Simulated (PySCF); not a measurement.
The system is CSiF3H3, in a box.

```
CELL_PARAMETERS angstrom
13.00000 0.00000 0.00000
0.00000 12.00000 0.00000
0.00000 0.00000 13.00000
ATOMIC_POSITIONS crystal
C 0.42738 0.46858 0.55801
Si 0.54338 0.49559 0.48260
F 0.64112 0.43820 0.53149
F 0.53312 0.45022 0.36906
F 0.56732 0.62430 0.47480
H 0.41223 0.37920 0.56228
H 0.43622 0.50046 0.63617
H 0.36088 0.50911 0.52293
```

Base run:

```yaml
Program: PySCF 2.14.0
Functional: M06-2X
Dispersion: D3
Potentials_or_basis: def2-svp (all-electron)
k_mesh: 1 × 1 × 1
Occupations: fixed
Spin: no spin polarisation
```

Its results: gap between the frontier levels 13.79 eV.

**Question.** The run is repeated on the same cell with these changes: functional from M06-2X to N12. What comes out?

**Answer.** Gap between the frontier levels 9.23 eV.

Caveats: this is a molecule in a periodic box at the Γ point, so its band gap is the HOMO-LUMO gap; the basis of atomic orbitals isn't converged, which shifts pressures, moduli and gaps.

Time and hardware: of two timed runs behind this (inputs of 8 atoms), the shorter took 13 s of wall time and the longer 15 s, on 2 threads of Intel Xeon at 2.7 GHz. The hosts were shared, so the times are rough.
